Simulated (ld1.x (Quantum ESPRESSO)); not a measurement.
# An ultrasoft potential for neon, from input to tests

Task: generate the file, and judge it by its errors in other configurations, its logarithmic derivatives, its ghosts and its cutoff.

Method: ld1.x (Quantum ESPRESSO) 7.5, Wu–Cohen, non-relativistic.

## Step 1: The design

The settings as typed:

- element: neon (Ne, Z = 10)
- type: ultrasoft
- frozen core: [He]
- valence charge: 8
- reference configuration: 2s2 2p4 (charge +2)
- partial waves: 2s (bound): rcut 0.55, rcutus 0.75 bohr; 2s channel at -1.85 Ry: rcut 0.55, rcutus 0.75 bohr; 2p (bound): rcut 1.25, rcutus 1.40 bohr; 2p channel at -0.25 Ry: rcut 1.25, rcutus 1.40 bohr; 3d channel at 0.05 Ry: rcut 0.80, rcutus 1.05 bohr
- local potential: all-electron potential smoothed inside 0.70 bohr (lloc = -1)
- core correction: a·sin(br)/r model core inside 0.75 bohr
- augmentation charge: built from norm-conserving waves at rcut, not smoothed further

The nodes and maxima of the atom's own shells, from an earlier all-electron run, set the scale for the radii.

All-electron outer shells of the reference configuration (Wu–Cohen, non-relativistic, ld1.x):

| shell | level (eV) | outermost node (bohr) | outermost maximum (bohr) |
| --- | --- | --- | --- |
| 2s | -77.81 | 0.22 | 0.66 |
| 2p | -54.83 | – | 0.58 |
| 3d | -7.39 | – | 3.23 |
| 4f | -3.46 | – | 7.75 |

## Step 2: The generation run

The input, Ne.in:

```
 &input
   title='Ne', zed=10., rel=0, dft='WC', iswitch=3,
   config='[He] 2s2 2p4 3d-2',
   nld=3, rlderiv=1.55, eminld=-8.0, emaxld=5.0, deld=0.04
 /
 &inputp
   pseudotype=3, tm=.true., lloc=-1, rcloc=0.70,
   nlcc=.true., rcore=0.75,
   file_pseudopw='Ne.UPF', file_wfcaegen='ae.wfc', file_wfcncgen='nc.wfc', file_beta='beta', file_chi='chi', file_wfcusgen='us.wfc'
 /
5
2S  1  0   2.00   0.00  0.55  0.75  0.0
2S  1  0   0.00  -1.85  0.55  0.75  0.0
2P  2  1   4.00   0.00  1.25  1.40  0.0
2P  2  1   0.00  -0.25  1.25  1.40  0.0
3D  3  2  -2.00   0.05  0.80  1.05  0.0
 &test
   configts(1)='2s2 2p4'
 /
```

Command:

```
$ ld1.x < Ne.in > Ne.out
```

Output in Ne.out (without the banner and most projector matrices):

```text
     Program LD1 v.7.5

     !!!!!!!!!!!!!!!!!!! WARNING !!!!!!!!!!!!!!!!!!!!!!!
     Message from routine ld1_readin:
     US requires at least two energies per channel 3D
     !!!!!!!!!!!!!!!!!!!!!!!!!!!!!!!!!!!!!!!!!!!!!!!!!!!
     --------------------------- All-electron run ----------------------------

     Ne

     atomic number is 10.00
     dft =WC   lsd =0 sic =0 latt =0  beta=0.20 tr2=1.0E-14
     Exchange-correlation= WC
                           (   1   4  11   4   0   0   0)
     mesh =1113 r(mesh) =  99.22747 a.u. xmin = -7.00 dx = 0.01250
     1 Ry =  13.60569312 eV

     n l     nl                  e(Ry)          e(Ha)          e(eV)
     1 0     1S 1( 2.00)       -64.6258       -32.3129      -879.2786
     2 0     2S 1( 2.00)        -5.7187        -2.8593       -77.8064
     2 1     2P 1( 4.00)        -4.0300        -2.0150       -54.8315

     final scf error:  4.2E-16 reached in  17 iterations

     Etot =    -252.586552 Ry,    -126.293276 Ha,   -3436.615117 eV

     Ekin =     252.110160 Ry,     126.055080 Ha,    3430.133465 eV
     Encl =    -585.064575 Ry,    -292.532288 Ha,   -7960.209071 eV
     Eh   =     102.266189 Ry,      51.133095 Ha,    1391.402387 eV
     Exc  =     -21.898326 Ry,     -10.949163 Ha,    -297.941898 eV

     normalization and overlap integrals

     s(1S/1S) =  1.000000  <r> =   0.1583  <r2> =    0.0338  r(max) =   0.1025
     s(2S/2S) =  1.000000  <r> =   0.8312  <r2> =    0.8267  r(max) =   0.6603
     s(2P/2P) =  1.000000  <r> =   0.8107  <r2> =    0.8315  r(max) =   0.5827

     ------------------------ End of All-electron run ------------------------

     --------------------- Generating US pseudopotential ---------------------

      Generating local potential from pseudized AE potential:
      Matching radius rcloc =   0.7000

      Local pseudo, rcloc= 0.703 Estimated cut-off energy=    47.27 Ry

      Computing core charge for nlcc:

       r > 0.76 : true rho core
       r < 0.76 : rho core = a sin(br)/r    a=   0.02  b=   3.82

      Integrated core pseudo-charge :   0.00

      Wfc   2S  rcut= 0.547  Using Troullier-Martins method
      Wfc-us  2S rcutus= 0.758  Estimated cut-off energy=    79.90 Ry

      Wfc   2S  rcut= 0.547  Using Troullier-Martins method
      Wfc-us  2S rcutus= 0.758  Estimated cut-off energy=    88.93 Ry

      Wfc   2P  rcut= 1.249  Using Troullier-Martins method
      Wfc-us  2P rcutus= 1.415  Estimated cut-off energy=    41.14 Ry

      Wfc   2P  rcut= 1.249  Using Troullier-Martins method
      Wfc-us  2P rcutus= 1.415  Estimated cut-off energy=    80.73 Ry

      Wfc   3D  rcut= 0.796  Using Troullier-Martins method
      Wfc-us  3D rcutus= 1.049  Estimated cut-off energy=    94.89 Ry

     ------------------- End of pseudopotential generation -------------------

     [... the all-electron block is printed once more ...]


     Computing logarithmic derivative in   1.55455
     Computing logarithmic derivative in   1.55455
     Computing the partial wave expansion
     R is outside the sphere for l=    0 j= 0.00
     R is outside the sphere for l=    0 j= 0.00
     R is outside the sphere for l=    1 j= 0.00
     R is outside the sphere for l=    1 j= 0.00
     R is outside the sphere for l=    2 j= 0.00

     ---------------------- Testing the pseudopotential ----------------------

     Ne

     atomic number is 10.00   valence charge is  8.00
     dft =WC   lsd =0 sic =0 latt =0  beta=0.20 tr2=1.0E-14
     mesh =1113 r(mesh) =  99.22747 xmin = -7.00 dx = 0.01250

     n l     nl             e AE (Ry)        e PS (Ry)    De AE-PS (Ry)
     1 0     2S   1( 2.00)       -5.71866       -5.71866        0.00000
     2 1     2P   1( 4.00)       -4.03004       -4.03004        0.00000

     eps = 2.7E-18  iter =  1

     Etot =    -252.586552 Ry,    -126.293276 Ha,   -3436.615117 eV
     Etotps =   -64.267048 Ry,     -32.133524 Ha,    -874.397727 eV

     Ekin =      19.660068 Ry,       9.830034 Ha,     267.488849 eV
     Encl =    -135.118683 Ry,     -67.559342 Ha,   -1838.383337 eV
     Ehrt =      39.473739 Ry,      19.736870 Ha,     537.067584 eV
     Ecxc =      -9.217856 Ry,      -4.608928 Ha,    -125.415323 eV
     (Ecc =      -0.001258 Ry,      -0.000629 Ha,      -0.017119 eV)
     Epseu=      20.935685 Ry,      10.467842 Ha,     284.844502 eV

     ---------------------- End of pseudopotential test ----------------------
```

Wall time 0.69 s (1 thread, shared host). This counts the later configuration tests of the new file too.

Partial waves on a coarse radial grid (AE all-electron, PS pseudo):

```tsv
r (bohr)	2s AE	2s PS
0.070	-0.5089	0.2163
0.140	-0.3778	0.4230
0.210	-0.0404	0.6116
0.280	0.3171	0.7752
0.350	0.6213	0.9094
0.420	0.8505	1.0122
0.490	1.0051	1.0838
0.560	1.0951	1.1259
0.630	1.1331	1.1412
0.700	1.1317	1.1325
0.770	1.1019	1.1019
0.840	1.0524	1.0524
0.910	0.9903	0.9903
0.980	0.9210	0.9210
1.050	0.8484	0.8484
1.120	0.7753	0.7753
1.190	0.7038	0.7038
1.260	0.6352	0.6352
1.330	0.5704	0.5704
1.400	0.5100	0.5100
1.470	0.4543	0.4543
1.540	0.4034	0.4034
1.610	0.3572	0.3572
1.680	0.3156	0.3156
1.750	0.2782	0.2782
1.820	0.2449	0.2449
```

## Step 3: Configuration tests

The input, Ne.test.in:

```
 &input
   title='Ne', zed=10., rel=0, dft='WC', iswitch=2,
   config='[He] 2s2 2p4 3d-2'
 /
 &test
   file_pseudo='Ne.UPF', nconf=7,
   configts(1)='2s2 2p4',
   configts(2)='2s2 2p6',
   configts(3)='2s2 2p5',
   configts(4)='2s2 2p3',
   configts(5)='2s2 2p5.5',
   configts(6)='2s1 2p6',
   configts(7)='2s2 2p2'
 /
```

Command:

```
$ ld1.x < Ne.test.in > Ne.test.out
```

Ne.test.out, the pseudopotential blocks:

```text
     ---------------------- Testing the pseudopotential ----------------------

     Ne

     atomic number is 10.00   valence charge is  8.00
     dft =WC   lsd =0 sic =0 latt =0  beta=0.20 tr2=1.0E-14
     mesh =1113 r(mesh) =  99.22747 xmin = -7.00 dx = 0.01250

     n l     nl             e AE (Ry)        e PS (Ry)    De AE-PS (Ry)
     1 0     2S   1( 2.00)       -5.71866       -5.71866        0.00000
     2 1     2P   1( 4.00)       -4.03004       -4.03004        0.00000

     eps = 2.7E-18  iter =  1

     Etot =    -252.586552 Ry,    -126.293276 Ha,   -3436.615117 eV
     Etotps =   -64.267048 Ry,     -32.133524 Ha,    -874.397727 eV

     Ekin =      19.660068 Ry,       9.830034 Ha,     267.488848 eV
     Encl =    -135.118683 Ry,     -67.559342 Ha,   -1838.383337 eV
     Ehrt =      39.473739 Ry,      19.736870 Ha,     537.067584 eV
     Ecxc =      -9.217856 Ry,      -4.608928 Ha,    -125.415323 eV
     (Ecc =      -0.001258 Ry,      -0.000629 Ha,      -0.017119 eV)
     Epseu=      20.935685 Ry,      10.467842 Ha,     284.844502 eV

     ---------------------- End of pseudopotential test ----------------------

     ---------------------- Testing the pseudopotential ----------------------

     Ne

     [...]
     n l     nl             e AE (Ry)        e PS (Ry)    De AE-PS (Ry)
     1 0     2S   1( 2.00)       -2.65365       -2.51591       -0.13773  !
     2 1     2P   1( 6.00)       -0.97961       -0.83007       -0.14954  !

     eps = 7.5E-16  iter = 21

     Etot =    -257.419621 Ry,    -128.709810 Ha,   -3502.372363 eV
     Etotps =   -68.932246 Ry,     -34.466123 Ha,    -937.870988 eV
     dEtot_ae =      -4.833068 Ry
     dEtot_ps =      -4.665199 Ry,   Delta E=      -0.167870 Ry

     [...]
     ---------------------- End of pseudopotential test ----------------------

     ---------------------- Testing the pseudopotential ----------------------

     Ne

     [...]
     n l     nl             e AE (Ry)        e PS (Ry)    De AE-PS (Ry)
     1 0     2S   1( 2.00)       -4.06786       -3.97854       -0.08932  !
     2 1     2P   1( 5.00)       -2.37265       -2.28442       -0.08823  !

     eps = 5.4E-15  iter = 26

     Etot =    -255.767463 Ry,    -127.883731 Ha,   -3479.893606 eV
     Etotps =   -67.405924 Ry,     -33.702962 Ha,    -917.104315 eV
     dEtot_ae =      -3.180910 Ry
     dEtot_ps =      -3.138876 Ry,   Delta E=      -0.042034 Ry

     [...]
     ---------------------- End of pseudopotential test ----------------------

     ---------------------- Testing the pseudopotential ----------------------

     Ne

     [...]
     n l     nl             e AE (Ry)        e PS (Ry)    De AE-PS (Ry)
     1 0     2S   1( 2.00)       -7.57010       -7.63091        0.06081  !
     2 1     2P   1( 3.00)       -5.92072       -5.94847        0.02775  !

     eps = 9.0E-15  iter = 17

     Etot =    -247.629685 Ry,    -123.814843 Ha,   -3369.173506 eV
     Etotps =   -59.288831 Ry,     -29.644415 Ha,    -806.665636 eV
     dEtot_ae =       4.956867 Ry
     dEtot_ps =       4.978217 Ry,   Delta E=      -0.021350 Ry

     [...]
     ---------------------- End of pseudopotential test ----------------------

     ---------------------- Testing the pseudopotential ----------------------

     Ne

     [...]
     n l     nl             e AE (Ry)        e PS (Ry)    De AE-PS (Ry)
     1 0     2S   1( 2.00)       -3.32782       -3.20354       -0.12428  !
     2 1     2P   1( 5.50)       -1.64019       -1.51089       -0.12930  !

     eps = 2.2E-15  iter = 21

     Etot =    -256.767837 Ry,    -128.383918 Ha,   -3493.504389 eV
     Etotps =   -68.351356 Ry,     -34.175678 Ha,    -929.967571 eV
     dEtot_ae =      -4.181284 Ry
     dEtot_ps =      -4.084308 Ry,   Delta E=      -0.096976 Ry

     [...]
     ---------------------- End of pseudopotential test ----------------------

     ---------------------- Testing the pseudopotential ----------------------

     Ne

     [...]
     n l     nl             e AE (Ry)        e PS (Ry)    De AE-PS (Ry)
     1 0     2S   1( 1.00)       -4.08239       -3.97783       -0.10456  !
     2 1     2P   1( 6.00)       -2.38180       -2.28307       -0.09873  !

     eps = 5.4E-15  iter = 33

     Etot =    -254.069556 Ry,    -127.034778 Ha,   -3456.792414 eV
     Etotps =   -65.711540 Ry,     -32.855770 Ha,    -894.051046 eV
     dEtot_ae =      -1.483004 Ry
     dEtot_ps =      -1.444492 Ry,   Delta E=      -0.038512 Ry

     [...]
     ---------------------- End of pseudopotential test ----------------------

     ---------------------- Testing the pseudopotential ----------------------

     Ne

     [...]
     n l     nl             e AE (Ry)        e PS (Ry)    De AE-PS (Ry)
     1 0     2S   1( 2.00)       -9.59967       -9.65627        0.05660  !
     2 1     2P   1( 2.00)       -8.02437       -7.97519       -0.04918  !

     eps = 7.6E-15  iter = 23

     Etot =    -240.674089 Ry,    -120.337044 Ha,   -3274.537793 eV
     Etotps =   -52.334341 Ry,     -26.167171 Ha,    -712.044987 eV
     dEtot_ae =      11.912464 Ry
     dEtot_ps =      11.932706 Ry,   Delta E=      -0.020243 Ry

     [...]
     ---------------------- End of pseudopotential test ----------------------
```

Excitation and ionisation energies from 2s2 2p4, with the error of the potential.

| valence configuration | charge | ΔE all-electron (eV) | error AE − PS (meV) |
| --- | --- | --- | --- |
| 2s2 2p6 | 0 | -65.757 | -2284 |
| 2s2 2p5 | +1 | -43.278 | -572 |
| 2s2 2p3 | +3 | 67.442 | -290 |
| 2s2 2p5.5 | +0.5 | -56.889 | -1319 |
| 2s1 2p6 | +1 | -20.177 | -524 |
| 2s2 2p2 | +4 | 162.077 | -275 |

## Step 4: Logarithmic derivatives

Taken from the files of the generation run. The phase is arctan(r·u′/u) with u = r·R, unwrapped, with energies in Ry. A pole is an energy at which the radial function vanishes at the test radius. The pseudo phase is shifted by a multiple of π to meet the all-electron one at the reference energy. Levels narrower than the energy grid can be missing from the poles. Left out: p, where the overlap operator is not positive , so their phases aren't trusted. The last column is the largest difference on the grid between −1 and +1 Ry.

```tsv
channel	radius (bohr)	reference (Ry)	poles AE	poles PS	window around the reference with phases within 0.05 rad (Ry)	largest difference near zero (rad)
s	1.55	-5.72	-5.07	-5.07	the whole range	0.000
d	1.55	0.05	none	none	the whole range	0.000
```

Phases (rad) along the scan:

```tsv
E (Ry)	s AE	s PS	d AE	d PS
-8.00	1.197	1.197	1.338	1.338
-7.52	1.137	1.137	1.330	1.330
-7.04	1.024	1.024	1.322	1.322
-6.56	0.721	0.721	1.313	1.313
-6.08	-0.446	-0.446	1.302	1.302
-5.60	-1.327	-1.327	1.291	1.291
-5.12	-1.556	-1.556	1.278	1.278
-4.64	-1.656	-1.656	1.263	1.263
-4.16	-1.716	-1.716	1.246	1.246
-3.68	-1.761	-1.761	1.226	1.226
-3.20	-1.799	-1.799	1.203	1.203
-2.72	-1.835	-1.835	1.174	1.174
-2.24	-1.871	-1.871	1.139	1.139
-1.76	-1.911	-1.911	1.094	1.094
-1.28	-1.957	-1.957	1.035	1.035
-0.80	-2.012	-2.012	0.956	0.956
-0.32	-2.082	-2.082	0.842	0.842
0.16	-2.174	-2.174	0.672	0.672
0.64	-2.301	-2.301	0.411	0.411
1.12	-2.484	-2.484	0.029	0.029
1.60	-2.750	-2.749	-0.413	-0.412
2.08	-3.107	-3.106	-0.777	-0.776
2.56	-3.495	-3.494	-1.023	-1.022
3.04	-3.818	-3.817	-1.183	-1.182
3.52	-4.048	-4.047	-1.292	-1.291
4.00	-4.205	-4.204	-1.371	-1.370
4.48	-4.314	-4.314	-1.430	-1.429
4.96	-4.394	-4.394	-1.477	-1.475
```

## Step 5: Plane-wave convergence, by spherical Bessel functions

A separate test, outside the generator: the pseudo-atom's Hamiltonian at the reference potential is diagonalised in spherical Bessel functions j_l(qr) that vanish at 20 bohr, with q² up to the cutoff.

No cutoffs are read. The overlap operator is not positive in p (lowest eigenvalue -2.367), so the test is not defined there. The ghost test is not conclusive.

## Step 6: Summary of results

| quantity | value |
| --- | --- |
| cutoffs | not determined |
| bound ghosts | not determined |
| largest test error (AE − PS) | -2284 meV, for 2s2 2p6 |
| largest phase difference near zero energy, channels read | 0.000 rad |
| lowest eigenvalue of the overlap (Bessel basis) | -2.367 (p) |

**Reading.** The overlap operator is not positive definite in p, so a plane-wave run would break down once the basis is large enough. By total energies transferability is poor: the largest error is 2284 meV on 65.8 eV, for 2s2 2p6. No cutoffs are read. Ghosts could not be judged. Near zero energy the phases of the channels with partial waves that could be evaluated agree within 0.001 rad. All of this concerns the isolated atom, not yet a solid.
